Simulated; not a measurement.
# A single-point run on AlHgO4

The system is AlHgO4, a known structure type filled with other elements, at an estimated volume. Wanted, at the geometry given: its forces and stress, its levels, and how its atoms share the electrons.

All numbers below are computed with an electronic-structure code (DFT, PBE, no spin polarisation, plane waves, PAW).

## (1) Geometry

It takes space group P2/m (No. 10, monoclinic). Conventional cell: a = 4.025 Å, b = 2.628 Å, c = 4.233 Å, α = 90.00°, β = 92.60°, γ = 90.00°. Around Al (site symmetry 2/m) lie 6 O at 1.80 to 1.83 Å. Hg (site symmetry 2/m) is surrounded by 6 O at 1.67 to 1.77 Å. O (site symmetry m) is surrounded by 2 Hg at 1.67 Å and 1 Al at 1.83 Å. Around O (site symmetry m) lie 1 Hg at 1.77 Å and 2 Al at 1.80 Å.

Its coordinates follow in the input file.

It is a restart: the density comes from an earlier run on this cell.

## (2) The run

The input, input.yaml:

```yaml
crystal:
  lattice:
    - [4.02529, 0.0, 0.0]
    - [0.0, 2.62829, 0.0]
    - [0.192025, 0.0, 4.2286]
  atoms:
    - { symbol: Al, position: [0.0, 0.0, 0.0] }
    - { symbol: Hg, position: [0.5, 0.5, 0.5] }
    - { symbol: O, position: [0.69, 0.0, 0.33] }
    - { symbol: O, position: [0.31, 0.0, 0.67] }
    - { symbol: O, position: [0.774, 0.5, 0.814] }
    - { symbol: O, position: [0.226, 0.5, 0.186] }
  symmetry: { tolerance: 0.0003 }
kpoints:
  mp_grid: { grid: [6, 8, 5], shift: [0, 0, 0] }
  band_path:
    path:
      - [0.0, 0.0, 0.0]
      - [0.0, -0.5, 0.0]
      - [0.0, -0.5, -0.5]
      - [0.0, 0.0, -0.5]
      - [0.0, 0.0, 0.0]
      - [-0.5, 0.0, -0.5]
      - [-0.5, -0.5, -0.5]
      - [0.0, -0.5, 0.0]
      - [-0.5, -0.5, 0.0]
    npoints: 6
magnetization:
  spin_polarized: false
scf:
  occupations: { method: fermi_dirac }
  lower_state_search: "off"
  max_iter: 200
hamiltonian:
  pseudopotentials: { kind: paw }
  xc: pbe
basis:
  ecutwfc: 420
  fft_grid_basis: typed
output:
  forces: true
  stress: true
  eigenvalues: true
  bader: true
  populations: true
  elf: true
  write_potential: true
  volumetric_format: npy
  dos:
    e_range: [-12, 8]
    de: 0.05
    projected: { site_lists: { Al: [Al], Hg: [Hg], O: [O] } }
checkpoint:
  read: saved_state
```

The log of the run, cut to the lines that bear on the results:

```text
Warning: checkpoint.read: basis.xc_grid differs: saved 1, current 2 (points along each axis for each point of the dense box; where the key is left out runs that use forces, runs that use the stress, dielectric runs by a finite field, finite-displacement phonons, runs of [...]
Warning: RAYON_NUM_THREADS=1 ignored (pool sized by the plan → 1); use --threads N
[...]
Pseudopotentials: kind: paw
Pseudopotential: Al, paw, valence charge 3, recommended cutoff 420 eV (normal), Al.paw
Pseudopotential: Hg, paw, valence charge 20, recommended cutoff 420 eV (normal), Hg.paw
Pseudopotential: O, paw, valence charge 6, recommended cutoff 420 eV (normal), O.paw
Functional definition: PBE
[...]
Crystal: 6 atoms, lattice volume = 44.737 Å³
Basis set: ecut = 420 eV, 867 PW (Γ), exchange–correlation on 54×36×60 points (8 copies of the dense FFT grid, shifted against one another)
Bands: 30, of which v1, the nominal top of the filled ones, is band 24 counted from 1 (23 counted from 0)
Symmetry: 4 space group operations
Space group: P2/m (ITA 10), of the structure as read, at distance tolerance 1.1e-3 Å
k-points: 80 of 240
[...]
SCF iter   1: F=—  HF=-16600.984609 eV  |F-HF|=—  |Δ(HF+E_count)|=         —  Δρ=3.99e-3  dr2=7.57e-4  ethr=2.12e-6  ⟨swp⟩=2.9  Hψ=16268  notcnv=0
[...]
SCF iter   6: F=-16600.990686 eV  HF=-16600.990686 eV  |F-HF|=6.64e-9  |Δ(HF+E_count)|=   5.39e-8  Δρ=6.07e-6  dr2=2.41e-8  ethr=2.13e-10  ⟨swp⟩=9.2  Hψ=15490  notcnv=0
[...]
NSCF: frozen V_eff on 49 k-points
SCF converged after 6 iterations
Free energy (F): -16600.990686 eV
[...]
E sigma→0 (E₀):  -16600.956830 eV
Entropy (-TS):   -0.067710 eV (-11.285 meV/atom)
Fermi energy:    19.396392 eV
[...]
--- Forces (eV/Å), atoms counted from 1 ---
  atom   1  Al     0.00000000     0.00000000    -0.00000000
  atom   2  Hg    -0.00000000     0.00000000     0.00000000
  atom   3  O     14.18494368    -0.00000000   -13.28158551
  atom   4  O    -14.18494368     0.00000000    13.28158551
  atom   5  O      7.27479917     0.00000000     7.29409704
  atom   6  O     -7.27479917    -0.00000000    -7.29409704
[...]
--- Stress (GPa, compression-positive) ---
      176.741119      -0.000000     -17.636104
       -0.000000     317.752495       0.000000
      -17.636090       0.000000     186.020129
  P = ⅓ Tr σ = 226.8379 GPa (2268.379 kbar)
--- Band table (eV; the first three rows and the last of 80) ---
[...]
--- Löwdin populations: 6 sites ---
  site symbol       q [e]
     0     Al      1.8588
     1     Hg     17.3708
     2      O      6.7999
     3      O      6.7999
     4      O      6.8894
     5      O      6.8894
  spilling = 0.008339 (of n_electrons = 47.000000)
--- Bader charges: 6 sites ---
  site symbol  charge [e]  shift [e]
     0     Al      2.5531     0.0028
     1     Hg      2.2784     0.0578
     2      O     -1.0627     0.0208
     3      O     -1.0627     0.0208
     4      O     -1.3531     0.0066
     5      O     -1.3530     0.0066
  estimated error of the sums over rays = 8.2e-4 e
```

Run time: 66 s. Hardware: 1 thread of an Arm CPU, shared host; peak memory 0.36 GiB.

## (3) Forces and stress

Sizes of the largest forces and where they point against the nearest neighbour:

```tsv
atom	force (eV/Å)	nearest	distance (Å)	direction
O3	19.432	Hg2	1.67	(others are as near)
O4	19.432	Hg2	1.67	(others are as near)
O5	10.302	Hg2	1.77	away from it
O6	10.302	Hg2	1.77	away from it
```

Principal stresses (compression positive): 163.14, 199.62, 317.75 GPa; their mean, the pressure, is 226.84 GPa.

## (4) The band path (bands.tsv)

Levels near the Fermi level at the path's corners (eV):

```tsv
point	band 23	band 24	band 25	band 26	band 27	band 28
Γ	-3.64	0.09	2.21	5.55	7.79	8.50
Z	-3.06	-0.97	0.12	8.92	9.22	10.37
D	-3.71	0.18	1.43	9.21	9.40	9.74
B	-4.16	1.05	2.33	7.74	8.00	8.94
Γ	-3.64	0.09	2.21	5.55	7.79	8.50
A	-2.84	-1.20	2.13	8.29	8.75	9.85
E	-3.34	0.18	0.41	8.09	8.16	8.79
Z	-3.06	-0.97	0.12	8.92	9.22	10.37
C2	-3.93	0.21	1.03	8.66	9.98	10.42
```

The same bands between the corners:

```
distance (1/Å)  band 25  band 26
          0.00     2.21     5.55
          0.40     0.79     6.66
          0.80    -0.09     8.75
          1.20     0.12     8.92
          1.44     0.12     8.99
          1.69     0.86     9.14
          1.94     1.43     9.21
          2.34     1.20     9.44
          2.74     0.98     8.48
          3.13     2.33     7.74
          3.38     2.29     6.88
          3.63     2.23     5.94
          3.88     2.21     5.55
          4.23     2.19     6.20
          4.58     2.15     7.44
          4.93     2.13     8.29
          5.33     1.07     8.79
          5.73     0.23     8.69
          6.13     0.41     8.09
          6.48     1.22     8.29
          6.83     0.51     9.24
          7.18     0.12     8.92
          7.44     0.13     8.91
          7.70     0.57     8.77
          7.96     1.03     8.66
```

## (5) States by energy

States per cell by energy window, from dos.tsv and pdos.tsv (tetrahedra; eV from the Fermi level):

```tsv
from	to	total	Hg d	O p
-4.5	-4.0	1.77	0.15	1.56
-4.0	-3.5	1.48	0.19	1.25
-3.5	-3.0	0.48	0.07	0.40
-3.0	-2.5	0.01	0.00	0.01
-2.5	-2.0	0.00	0.00	0.00
-2.0	-1.5	0.00	0.00	0.00
-1.5	-1.0	0.00	0.00	0.00
-1.0	-0.5	0.21	0.07	0.09
-0.5	0.0	0.66	0.22	0.29
0.0	0.5	1.15	0.39	0.54
0.5	1.0	1.00	0.32	0.55
1.0	1.5	0.50	0.16	0.29
1.5	2.0	0.32	0.10	0.19
2.0	2.5	0.17	0.06	0.11
2.5	3.0	0.00	0.00	0.00
3.0	3.5	0.00	0.00	0.00
```

## (6) Charges

By element, from the tables in the log (a charge is positive for electrons lost):

```tsv
element	atoms	Bader charge (e)	Bader volume (Å³)	Löwdin charge (e)
Al	1	+2.55	2.8	+1.14
Hg	1	+2.28	7.9	+2.63
O	4	-1.35 to -1.06	7.6 to 9.4	-0.89 to -0.80
```

Löwdin charges rest on a small set of atomic orbitals that misses 0.8 % of the electrons, so they need not add up to the cell's charge and can differ from Bader's even in sign.

## (7) Maps of the fields

Maps in the plane spanned by a and c at height 0.500 along b (axes of the input's cell), one cell: a runs left to right (12 points from zero), c bottom to top (13 points), 87° apart. Inside the augmentation spheres the fields are the smooth ones.

Valence density. Ten steps from '0' (0.07 e/Å³) to '9' (16.10 e/Å³), finer at the low end (step k begins (100^(k/10) - 1)/99 of the way up):
```
211110025664
210000137875
200012246875
100135555654
000258875432
001379997310
001379997310
023457885200
145655553100
257864221000
257873100001
246652001111
223321012332
```

ELF. Values, 13 rows by 12 columns:
```
0.32 0.15 0.22 0.26 0.15 0.04 0.10 0.68 0.86 0.79 0.74 0.68
0.56 0.15 0.07 0.04 0.04 0.04 0.16 0.72 0.79 0.38 0.51 0.78
0.62 0.13 0.04 0.05 0.10 0.17 0.18 0.47 0.75 0.41 0.61 0.83
0.49 0.06 0.04 0.11 0.26 0.44 0.42 0.28 0.56 0.75 0.82 0.81
0.18 0.03 0.07 0.23 0.44 0.55 0.56 0.39 0.28 0.36 0.56 0.54
0.03 0.03 0.10 0.33 0.54 0.61 0.71 0.57 0.46 0.26 0.14 0.09
0.03 0.09 0.14 0.26 0.46 0.57 0.71 0.61 0.54 0.33 0.10 0.03
0.18 0.54 0.56 0.36 0.28 0.39 0.56 0.55 0.44 0.23 0.07 0.03
0.49 0.81 0.82 0.75 0.56 0.28 0.42 0.44 0.26 0.11 0.04 0.06
0.62 0.83 0.61 0.41 0.75 0.47 0.18 0.17 0.10 0.05 0.04 0.13
0.56 0.78 0.51 0.38 0.79 0.72 0.16 0.04 0.04 0.04 0.07 0.15
0.32 0.68 0.74 0.79 0.86 0.68 0.10 0.04 0.15 0.26 0.22 0.15
0.18 0.36 0.64 0.75 0.70 0.29 0.04 0.29 0.70 0.75 0.64 0.36
```

Atoms within 0.2 Å of the plane, in fractions of a and c: Hg at (0.50, 0.50), O at (0.77, 0.81), O at (0.23, 0.19).

At the density minimum on each short contact:

```tsv
contact	length (Å)	minimum at (fraction)	density (e/Å³)	ELF
Hg2–O3	1.667	deep in a PAW sphere	–	–
Al1–O5	1.800	no inner minimum	–	–
```

```
fraction  Hg2–O3  Al1–O5
     0.2    12.2  0.0823
     0.3    7.72   0.168
     0.4    4.15   0.368
     0.5    2.31    0.71
     0.6    2.23    1.35
     0.7    3.56    2.78
     0.8    5.59    5.14
```

(Smooth valence density in e/Å³ at fractions of each contact.)

## (8) Results

| quantity | value |
| --- | --- |
| largest force | 19.432 eV/Å on O |
| pressure | 226.8 GPa |
| formation energy (elements from separate runs) | 1.64 eV/atom |
| character | metal |
| density of states, mean within 0.25 eV of the Fermi level | 2.2 per eV per cell |
| Bader charges | Al +2.55, Hg +2.28, O -1.35 to -1.06 e |

It is a metal; within 0.25 eV of the Fermi level the density of states averages 2.2 per eV per cell, mostly O p (47 %), Hg d (34 %) and O s (13 %). Forces reach 19.4 eV/Å, so the geometry is far from rest and the levels are not those of the relaxed cell. At 226.8 GPa the cell is compressed and would expand, and unequal principal stresses would change its shape. Set against separate runs on the elements (Al fcc, alpha-Hg (rhombohedral), O2 molecule), it forms at 1.64 eV per atom, so at this geometry it is not bound against them. O feels the largest force, 19.43 eV/Å, so the positions are not relaxed. The geometry is far from any minimum; its shortest contact is 1.67 Å.

Keep in mind: an odd count of electrons without spin polarisation forces a partly filled band; atoms or cell far from equilibrium.
